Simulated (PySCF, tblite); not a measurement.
# C₂H₇BBrCaOSi+, a complex of two parts as drawn: infrared bands, NMR shifts and interaction energy, part 3 of 4

tblite 0.8.0 and PySCF 2.14.0. Atoms count from 0, parts from 1. Earlier steps stand in the parts before.

## Step 7: Counterpoise and decomposition: B3LYP-D3(BJ)/def2-SVPD

The job: settings as JSON, then the geometry in Å.

```
{"job": {"kind": "inter", "xc": "B3LYP", "basis": "def2-SVPD", "disp": "d3bj"}, "charge": 1, "multiplicity": 1, "parts": [{"atoms": "0-10", "charge": 0, "multiplicity": 1}, {"atoms": "11-13", "charge": 1, "multiplicity": 1}]}
C      1.762326     1.081054    -1.395709
C      1.119378    -0.090651    -1.189630
Si    -0.404006    -0.344966    -0.047118
B      0.157621    -0.821010     1.872658
Br     1.130300     1.151492     2.552450
H      2.568380     1.184059    -2.134224
H      1.457454     2.002969    -0.881630
H      1.447236    -0.946655    -1.804549
H     -1.161562     0.935368    -0.040983
H     -1.161166    -1.465283    -0.675453
H     -0.761572    -0.941743     2.640875
Ca     2.625980    -0.385610     0.971795
O      1.247093    -1.785627     2.002403
H      1.214080    -2.275461     2.835104
```

Method: B3LYP-D3(BJ)/def2-SVPD interaction energy, counterpoise and uncorrected, gas phase.

What it wrote:

```text
part 1, own basis, geometry of the cluster
coarse grid: 44120 points
cycle   1  E = -2967.7705858804  dE = -1.081e+00  |g| = 3.922e-01  |ddm| = 4.067e+00
cycle   2  E = -2967.5115098588  dE =  2.591e-01  |g| = 9.318e-01  |ddm| = 1.706e+00
cycle   3  E = -2967.8159504279  dE = -3.044e-01  |g| = 1.843e-01  |ddm| = 1.259e+00
cycle   4  E = -2967.8244269839  dE = -8.477e-03  |g| = 5.929e-02  |ddm| = 3.042e-01
cycle   5  E = -2967.8253435167  dE = -9.165e-04  |g| = 2.697e-02  |ddm| = 9.367e-02
cycle   6  E = -2967.8255347816  dE = -1.913e-04  |g| = 4.752e-03  |ddm| = 3.260e-02
cycle   7  E = -2967.8255418024  dE = -7.021e-06  |g| = 9.790e-04  |ddm| = 8.137e-03
final grid: 90856 points
cycle   8  E = -2967.8255269449  dE = -5.274e-08  |g| = 1.108e-03  |ddm| = 7.828e-03
cycle   9  E = -2967.8255266660  dE =  2.790e-07  |g| = 1.439e-03  |ddm| = 3.801e-03
cycle  10  E = -2967.8255273239  dE = -6.580e-07  |g| = 2.926e-04  |ddm| = 2.091e-03
cycle  11  E = -2967.8255273488  dE = -2.482e-08  |g| = 2.629e-05  |ddm| = 3.964e-04
cycle  12  E = -2967.8255273490  dE = -2.310e-10  |g| = 8.847e-06  |ddm| = 4.795e-05
converged SCF energy = -2967.8255273490

part 2, own basis, geometry of the cluster
coarse grid: 4136 points
cycle   1  E = -752.8935611964  dE =  2.524e-01  |g| = 9.194e-01  |ddm| = 2.558e+00
cycle   2  E = -746.9857913208  dE =  5.908e+00  |g| = 3.341e+00  |ddm| = 4.227e+00
cycle   3  E = -753.0610465078  dE = -6.075e+00  |g| = 2.266e-01  |ddm| = 4.191e+00
cycle   4  E = -753.0851083859  dE = -2.406e-02  |g| = 1.075e-01  |ddm| = 6.224e-01
cycle   5  E = -753.0884209161  dE = -3.313e-03  |g| = 2.331e-02  |ddm| = 1.315e-01
cycle   6  E = -753.0885302441  dE = -1.093e-04  |g| = 8.580e-03  |ddm| = 2.490e-02
cycle   7  E = -753.0885467110  dE = -1.647e-05  |g| = 9.192e-04  |ddm| = 7.520e-03
cycle   8  E = -753.0885469147  dE = -2.036e-07  |g| = 8.010e-05  |ddm| = 1.253e-03
final grid: 29656 points
cycle   9  E = -753.0957858674  dE = -7.864e-06  |g| = 7.128e-04  |ddm| = 1.032e-02
cycle  10  E = -753.0957859761  dE = -1.086e-07  |g| = 4.736e-04  |ddm| = 1.239e-03
cycle  11  E = -753.0957860172  dE = -4.114e-08  |g| = 2.055e-04  |ddm| = 5.396e-04
cycle  12  E = -753.0957860231  dE = -5.848e-09  |g| = 1.212e-04  |ddm| = 2.767e-04
cycle  13  E = -753.0957860264  dE = -3.360e-09  |g| = 6.750e-06  |ddm| = 1.173e-04
cycle  14  E = -753.0957860264  dE = -1.251e-11  |g| = 1.160e-06  |ddm| = 9.320e-06
converged SCF energy = -753.0957860264

part 1, own basis, relaxed alone
coarse grid: 44120 points
cycle   1  E = -2967.8623345835  dE = -8.968e-01  |g| = 3.183e-01  |ddm| = 4.320e+00
cycle   2  E = -2967.8512451310  dE =  1.109e-02  |g| = 3.591e-01  |ddm| = 9.200e-01
cycle   3  E = -2967.8874645815  dE = -3.622e-02  |g| = 6.213e-02  |ddm| = 5.257e-01
cycle   4  E = -2967.8882454892  dE = -7.809e-04  |g| = 3.219e-02  |ddm| = 1.017e-01
cycle   5  E = -2967.8885107729  dE = -2.653e-04  |g| = 8.078e-03  |ddm| = 4.390e-02
cycle   6  E = -2967.8885272894  dE = -1.652e-05  |g| = 1.802e-03  |ddm| = 1.215e-02
cycle   7  E = -2967.8885281929  dE = -9.035e-07  |g| = 4.759e-04  |ddm| = 3.208e-03
final grid: 90856 points
cycle   8  E = -2967.8885319677  dE =  5.685e-08  |g| = 7.611e-04  |ddm| = 7.175e-03
cycle   9  E = -2967.8885316769  dE =  2.908e-07  |g| = 1.236e-03  |ddm| = 2.979e-03
cycle  10  E = -2967.8885321583  dE = -4.813e-07  |g| = 5.794e-05  |ddm| = 1.736e-03
cycle  11  E = -2967.8885321592  dE = -9.331e-10  |g| = 1.751e-05  |ddm| = 9.450e-05
converged SCF energy = -2967.8885321592

part 2, own basis, relaxed alone
coarse grid: 4136 points
cycle   1  E = -752.9266280747  dE =  3.194e-01  |g| = 9.507e-01  |ddm| = 2.355e+00
cycle   2  E = -749.4972549572  dE =  3.429e+00  |g| = 3.193e+00  |ddm| = 8.550e+00
cycle   3  E = -753.1002734549  dE = -3.603e+00  |g| = 1.958e-01  |ddm| = 8.487e+00
cycle   4  E = -753.1154689876  dE = -1.520e-02  |g| = 6.605e-02  |ddm| = 4.388e-01
cycle   5  E = -753.1167119829  dE = -1.243e-03  |g| = 1.017e-02  |ddm| = 2.619e-01
cycle   6  E = -753.1167304881  dE = -1.851e-05  |g| = 4.348e-03  |ddm| = 1.133e-02
cycle   7  E = -753.1167342699  dE = -3.782e-06  |g| = 9.567e-04  |ddm| = 3.687e-03
final grid: 29656 points
cycle   8  E = -753.1241674520  dE = -1.592e-05  |g| = 2.657e-03  |ddm| = 1.058e-02
cycle   9  E = -753.1241625832  dE =  4.869e-06  |g| = 5.610e-03  |ddm| = 6.108e-03
cycle  10  E = -753.1241690183  dE = -6.435e-06  |g| = 2.331e-04  |ddm| = 4.012e-03
cycle  11  E = -753.1241690290  dE = -1.074e-08  |g| = 4.292e-05  |ddm| = 2.949e-04
cycle  12  E = -753.1241690295  dE = -5.083e-10  |g| = 9.627e-06  |ddm| = 1.014e-04
converged SCF energy = -753.1241690295

cluster
final grid: 120512 points
cycle   1  E = -3721.0537420321  dE = -2.667e-01  |g| = 4.377e-01  |ddm| = 3.769e+00
cycle   2  E = -3721.0297746499  dE =  2.397e-02  |g| = 5.460e-01  |ddm| = 2.237e+00
cycle   3  E = -3721.1095419095  dE = -7.977e-02  |g| = 7.006e-02  |ddm| = 1.103e+00
cycle   4  E = -3721.1105615249  dE = -1.020e-03  |g| = 3.100e-02  |ddm| = 1.385e-01
cycle   5  E = -3721.1107973143  dE = -2.358e-04  |g| = 9.616e-03  |ddm| = 5.158e-02
cycle   6  E = -3721.1108196079  dE = -2.229e-05  |g| = 3.433e-03  |ddm| = 1.618e-02
cycle   7  E = -3721.1108220832  dE = -2.475e-06  |g| = 8.933e-04  |ddm| = 6.760e-03
cycle   8  E = -3721.1108222790  dE = -1.957e-07  |g| = 2.647e-04  |ddm| = 1.747e-03
cycle   9  E = -3721.1108222935  dE = -1.450e-08  |g| = 5.115e-05  |ddm| = 5.413e-04
cycle  10  E = -3721.1108222942  dE = -6.794e-10  |g| = 2.370e-05  |ddm| = 1.400e-04
converged SCF energy = -3721.1108222942

part 1 in the basis of the cluster
final grid: 120512 points
cycle   1  E = -2967.8274685315  dE = -1.908e-03  |g| = 2.684e-03  |ddm| = 1.415e+00
cycle   2  E = -2967.8274706546  dE = -2.123e-06  |g| = 1.811e-03  |ddm| = 5.340e-02
cycle   3  E = -2967.8274709878  dE = -3.332e-07  |g| = 1.425e-03  |ddm| = 6.510e-03
cycle   4  E = -2967.8274716901  dE = -7.023e-07  |g| = 3.618e-04  |ddm| = 2.609e-03
cycle   5  E = -2967.8274717350  dE = -4.494e-08  |g| = 9.156e-05  |ddm| = 7.171e-04
cycle   6  E = -2967.8274717369  dE = -1.864e-09  |g| = 3.228e-05  |ddm| = 1.745e-04
cycle   7  E = -2967.8274717372  dE = -2.965e-10  |g| = 8.908e-06  |ddm| = 5.063e-05
converged SCF energy = -2967.8274717372

part 2 in the basis of the cluster
final grid: 120512 points
cycle   1  E = -753.0992059253  dE = -3.437e-03  |g| = 4.527e-03  |ddm| = 1.401e+00
cycle   2  E = -753.0991962222  dE =  9.703e-06  |g| = 9.120e-03  |ddm| = 7.358e-02
cycle   3  E = -753.0992144094  dE = -1.819e-05  |g| = 1.060e-03  |ddm| = 1.110e-02
cycle   4  E = -753.0992146284  dE = -2.191e-07  |g| = 2.819e-04  |ddm| = 4.484e-03
cycle   5  E = -753.0992146504  dE = -2.195e-08  |g| = 4.229e-05  |ddm| = 9.736e-04
cycle   6  E = -753.0992146510  dE = -5.797e-10  |g| = 4.931e-06  |ddm| = 1.189e-04
converged SCF energy = -753.0992146510

Interaction energy (kcal/mol)
  counterpoise     -122.693
  uncorrected      -126.054
  dispersion part    -7.146
  deformation        57.449
  binding           -65.244

Decomposition of the uncorrected value (kcal/mol)
  electrostatic    -181.742
  Pauli             265.989
  orbital          -203.155
  dispersion         -7.146

Charge of each part in the cluster: -0.122 1.122
```

It took 77 s on 1 thread of Intel Xeon Platinum 8375C at 2.90GHz, shared host; peak memory 0.67 GiB.

In short: -122.7 kcal/mol with counterpoise, basis-set superposition error 3.36.

At this geometry B3 and O12 of different parts are bonded (1.46 Å), so this energy is mostly that of cutting a chemical bond between strained fragments, not an intermolecular interaction.

## Step 8: Counterpoise and decomposition: HF/def2-SVP

Same as in step 7 but for these lines:

```diff
@@ -1,2 +1,2 @@
-{"job": {"kind": "inter", "xc": "B3LYP", "basis": "def2-SVPD", "disp": "d3bj"}, "charge": 1, "multiplicity": 1, "parts": [{"atoms": "0-10", "charge": 0, "multiplicity": 1}, {"atoms": "11-13", "charge": 1, "multiplicity": 1}]}
+{"job": {"kind": "inter", "xc": "HF", "basis": "def2-SVP", "scf": {"level_shift": 0.2}}, "charge": 1, "multiplicity": 1, "parts": [{"atoms": "0-10", "charge": 0, "multiplicity": 1}, {"atoms": "11-13", "charge": 1, "multiplicity": 1}]}
 C      1.762326     1.081054    -1.395709
```

With the program's defaults for keys left out, this is: HF/def2-SVP interaction energy, counterpoise and uncorrected, gas phase.

What it wrote:

```text
part 1, own basis, geometry of the cluster
final grid: 90856 points
cycle   1  E = -2964.5547671424  dE = -9.440e-01  |g| = 5.304e-01  |ddm| = 2.972e+00
cycle   2  E = -2964.6829680390  dE = -1.282e-01  |g| = 1.930e-01  |ddm| = 8.867e-01
cycle   3  E = -2964.6966147697  dE = -1.365e-02  |g| = 7.541e-02  |ddm| = 2.608e-01
cycle   4  E = -2964.6997995822  dE = -3.185e-03  |g| = 3.036e-02  |ddm| = 1.320e-01
cycle   5  E = -2964.7006362956  dE = -8.367e-04  |g| = 1.275e-02  |ddm| = 7.181e-02
cycle   6  E = -2964.7008592505  dE = -2.230e-04  |g| = 6.175e-03  |ddm| = 3.967e-02
cycle   7  E = -2964.7009256430  dE = -6.639e-05  |g| = 3.186e-03  |ddm| = 2.090e-02
cycle   8  E = -2964.7009479787  dE = -2.234e-05  |g| = 1.662e-03  |ddm| = 1.192e-02
cycle   9  E = -2964.7009545722  dE = -6.594e-06  |g| = 8.608e-04  |ddm| = 6.403e-03
cycle  10  E = -2964.7009562912  dE = -1.719e-06  |g| = 4.453e-04  |ddm| = 3.233e-03
cycle  11  E = -2964.7009567628  dE = -4.717e-07  |g| = 1.970e-04  |ddm| = 1.796e-03
cycle  12  E = -2964.7009568512  dE = -8.834e-08  |g| = 9.307e-05  |ddm| = 7.441e-04
cycle  13  E = -2964.7009568702  dE = -1.900e-08  |g| = 4.343e-05  |ddm| = 3.522e-04
cycle  14  E = -2964.7009568742  dE = -4.001e-09  |g| = 1.937e-05  |ddm| = 1.608e-04
cycle  15  E = -2964.7009568750  dE = -8.249e-10  |g| = 8.634e-06  |ddm| = 7.326e-05
level shift removed, Fock matrix diagonalised once more
converged SCF energy = -2964.7009568750

part 2, own basis, geometry of the cluster
final grid: 29656 points
cycle   1  E = -751.7792267747  dE =  3.871e-03  |g| = 6.291e-01  |ddm| = 2.517e+00
cycle   2  E = -751.8554864940  dE = -7.626e-02  |g| = 3.283e-01  |ddm| = 6.383e-01
cycle   3  E = -751.8768411544  dE = -2.135e-02  |g| = 5.523e-02  |ddm| = 1.990e-01
cycle   4  E = -751.8789564779  dE = -2.115e-03  |g| = 2.074e-02  |ddm| = 8.823e-02
cycle   5  E = -751.8795272604  dE = -5.708e-04  |g| = 9.914e-03  |ddm| = 5.513e-02
cycle   6  E = -751.8797021606  dE = -1.749e-04  |g| = 4.347e-03  |ddm| = 3.767e-02
cycle   7  E = -751.8797397471  dE = -3.759e-05  |g| = 1.915e-03  |ddm| = 1.861e-02
cycle   8  E = -751.8797468856  dE = -7.138e-06  |g| = 9.025e-04  |ddm| = 7.844e-03
cycle   9  E = -751.8797484982  dE = -1.613e-06  |g| = 3.617e-04  |ddm| = 3.878e-03
cycle  10  E = -751.8797487441  dE = -2.459e-07  |g| = 1.590e-04  |ddm| = 1.400e-03
cycle  11  E = -751.8797487881  dE = -4.396e-08  |g| = 5.953e-05  |ddm| = 5.489e-04
cycle  12  E = -751.8797487943  dE = -6.202e-09  |g| = 2.453e-05  |ddm| = 1.981e-04
cycle  13  E = -751.8797487952  dE = -9.265e-10  |g| = 9.594e-06  |ddm| = 7.049e-05
level shift removed, Fock matrix diagonalised once more
converged SCF energy = -751.8797487952

part 1, own basis, relaxed alone
final grid: 90856 points
cycle   1  E = -2964.6620611599  dE = -6.312e-01  |g| = 4.855e-01  |ddm| = 3.060e+00
cycle   2  E = -2964.7578451328  dE = -9.578e-02  |g| = 1.631e-01  |ddm| = 6.757e-01
cycle   3  E = -2964.7686406636  dE = -1.080e-02  |g| = 6.194e-02  |ddm| = 2.500e-01
cycle   4  E = -2964.7707647460  dE = -2.124e-03  |g| = 2.176e-02  |ddm| = 1.268e-01
cycle   5  E = -2964.7710734164  dE = -3.087e-04  |g| = 7.581e-03  |ddm| = 5.190e-02
cycle   6  E = -2964.7711297022  dE = -5.629e-05  |g| = 2.671e-03  |ddm| = 2.690e-02
cycle   7  E = -2964.7711378528  dE = -8.151e-06  |g| = 9.288e-04  |ddm| = 1.086e-02
cycle   8  E = -2964.7711389425  dE = -1.090e-06  |g| = 3.248e-04  |ddm| = 3.869e-03
cycle   9  E = -2964.7711390856  dE = -1.431e-07  |g| = 1.162e-04  |ddm| = 1.270e-03
cycle  10  E = -2964.7711391049  dE = -1.936e-08  |g| = 4.718e-05  |ddm| = 4.007e-04
cycle  11  E = -2964.7711391084  dE = -3.435e-09  |g| = 2.018e-05  |ddm| = 1.521e-04
cycle  12  E = -2964.7711391091  dE = -7.149e-10  |g| = 9.347e-06  |ddm| = 6.808e-05
level shift removed, Fock matrix diagonalised once more
converged SCF energy = -2964.7711391091

part 2, own basis, relaxed alone
final grid: 29656 points
cycle   1  E = -751.7995950844  dE =  1.365e-01  |g| = 6.565e-01  |ddm| = 2.593e+00
cycle   2  E = -751.8848794901  dE = -8.528e-02  |g| = 3.341e-01  |ddm| = 6.265e-01
cycle   3  E = -751.9063848623  dE = -2.151e-02  |g| = 5.573e-02  |ddm| = 2.008e-01
cycle   4  E = -751.9081399112  dE = -1.755e-03  |g| = 1.616e-02  |ddm| = 9.093e-02
cycle   5  E = -751.9083654545  dE = -2.255e-04  |g| = 5.438e-03  |ddm| = 3.744e-02
cycle   6  E = -751.9083959518  dE = -3.050e-05  |g| = 1.706e-03  |ddm| = 1.519e-02
cycle   7  E = -751.9083991019  dE = -3.150e-06  |g| = 4.697e-04  |ddm| = 4.954e-03
cycle   8  E = -751.9083993359  dE = -2.340e-07  |g| = 1.547e-04  |ddm| = 1.233e-03
cycle   9  E = -751.9083993602  dE = -2.432e-08  |g| = 4.508e-05  |ddm| = 3.678e-04
cycle  10  E = -751.9083993623  dE = -2.106e-09  |g| = 1.292e-05  |ddm| = 9.875e-05
cycle  11  E = -751.9083993625  dE = -1.866e-10  |g| = 3.910e-06  |ddm| = 2.914e-05
level shift removed, Fock matrix diagonalised once more
converged SCF energy = -751.9083993625

cluster
final grid: 15184 points
cycle   1  E = -3716.7213673957  dE = -2.188e-01  |g| = 2.628e-01  |ddm| = 1.505e+00
cycle   2  E = -3716.7608099414  dE = -3.944e-02  |g| = 1.237e-01  |ddm| = 4.762e-01
cycle   3  E = -3716.7724392836  dE = -1.163e-02  |g| = 4.986e-02  |ddm| = 2.979e-01
cycle   4  E = -3716.7744124272  dE = -1.973e-03  |g| = 1.711e-02  |ddm| = 1.261e-01
cycle   5  E = -3716.7747177923  dE = -3.054e-04  |g| = 6.751e-03  |ddm| = 5.713e-02
cycle   6  E = -3716.7747648793  dE = -4.709e-05  |g| = 2.709e-03  |ddm| = 2.208e-02
cycle   7  E = -3716.7747743525  dE = -9.473e-06  |g| = 1.071e-03  |ddm| = 1.075e-02
cycle   8  E = -3716.7747757827  dE = -1.430e-06  |g| = 4.458e-04  |ddm| = 4.099e-03
cycle   9  E = -3716.7747760464  dE = -2.636e-07  |g| = 1.615e-04  |ddm| = 1.952e-03
cycle  10  E = -3716.7747760826  dE = -3.625e-08  |g| = 6.235e-05  |ddm| = 7.863e-04
cycle  11  E = -3716.7747760879  dE = -5.257e-09  |g| = 2.624e-05  |ddm| = 3.038e-04
cycle  12  E = -3716.7747760888  dE = -9.240e-10  |g| = 9.496e-06  |ddm| = 1.322e-04
level shift removed, Fock matrix diagonalised once more
converged SCF energy = -3716.7747760888

part 1 in the basis of the cluster
final grid: 15184 points
cycle   1  E = -2964.7037206034  dE = -2.750e-03  |g| = 2.097e-02  |ddm| = 4.476e-01
cycle   2  E = -2964.7040211194  dE = -3.005e-04  |g| = 8.286e-03  |ddm| = 1.189e-01
cycle   3  E = -2964.7040877834  dE = -6.666e-05  |g| = 2.811e-03  |ddm| = 4.607e-02
cycle   4  E = -2964.7040971299  dE = -9.346e-06  |g| = 9.414e-04  |ddm| = 1.046e-02
cycle   5  E = -2964.7040982350  dE = -1.105e-06  |g| = 3.529e-04  |ddm| = 2.689e-03
cycle   6  E = -2964.7040983916  dE = -1.567e-07  |g| = 1.345e-04  |ddm| = 9.349e-04
cycle   7  E = -2964.7040984202  dE = -2.855e-08  |g| = 5.648e-05  |ddm| = 4.241e-04
cycle   8  E = -2964.7040984258  dE = -5.650e-09  |g| = 2.739e-05  |ddm| = 1.901e-04
cycle   9  E = -2964.7040984273  dE = -1.534e-09  |g| = 1.294e-05  |ddm| = 1.050e-04
cycle  10  E = -2964.7040984277  dE = -3.392e-10  |g| = 6.129e-06  |ddm| = 4.742e-05
level shift removed, Fock matrix diagonalised once more
converged SCF energy = -2964.7040984277

part 2 in the basis of the cluster
final grid: 15184 points
cycle   1  E = -751.8858713401  dE = -6.106e-03  |g| = 3.447e-02  |ddm| = 6.052e-01
cycle   2  E = -751.8865562271  dE = -6.849e-04  |g| = 1.290e-02  |ddm| = 2.050e-01
cycle   3  E = -751.8866861605  dE = -1.299e-04  |g| = 4.367e-03  |ddm| = 9.184e-02
cycle   4  E = -751.8867000553  dE = -1.389e-05  |g| = 1.856e-03  |ddm| = 2.128e-02
cycle   5  E = -751.8867022808  dE = -2.226e-06  |g| = 4.874e-04  |ddm| = 6.264e-03
cycle   6  E = -751.8867025086  dE = -2.278e-07  |g| = 1.602e-04  |ddm| = 1.558e-03
cycle   7  E = -751.8867025433  dE = -3.472e-08  |g| = 6.497e-05  |ddm| = 5.042e-04
cycle   8  E = -751.8867025500  dE = -6.685e-09  |g| = 2.562e-05  |ddm| = 2.143e-04
cycle   9  E = -751.8867025512  dE = -1.130e-09  |g| = 1.054e-05  |ddm| = 8.590e-05
cycle  10  E = -751.8867025514  dE = -1.888e-10  |g| = 4.385e-06  |ddm| = 3.634e-05
level shift removed, Fock matrix diagonalised once more
converged SCF energy = -751.8867025514

Interaction energy (kcal/mol)
  counterpoise     -115.446
  uncorrected      -121.762
  dispersion part     0.000
  deformation        62.019
  binding           -53.428

Decomposition of the uncorrected value (kcal/mol)
  electrostatic    -200.910
  Pauli             249.983
  orbital          -170.835
  dispersion          0.000

Charge of each part in the cluster: -0.149 1.149
```

Run time: 16 s. Hardware: 1 thread of Intel Xeon Platinum 8375C at 2.90GHz, shared host; peak memory 0.62 GiB.

In short: -115.4 kcal/mol with counterpoise, basis-set superposition error 6.32.

At this geometry B3 and O12 of different parts are bonded (1.46 Å), so this energy is mostly that of cutting a chemical bond between strained fragments, not an intermolecular interaction.

[end of part 3 of 4]
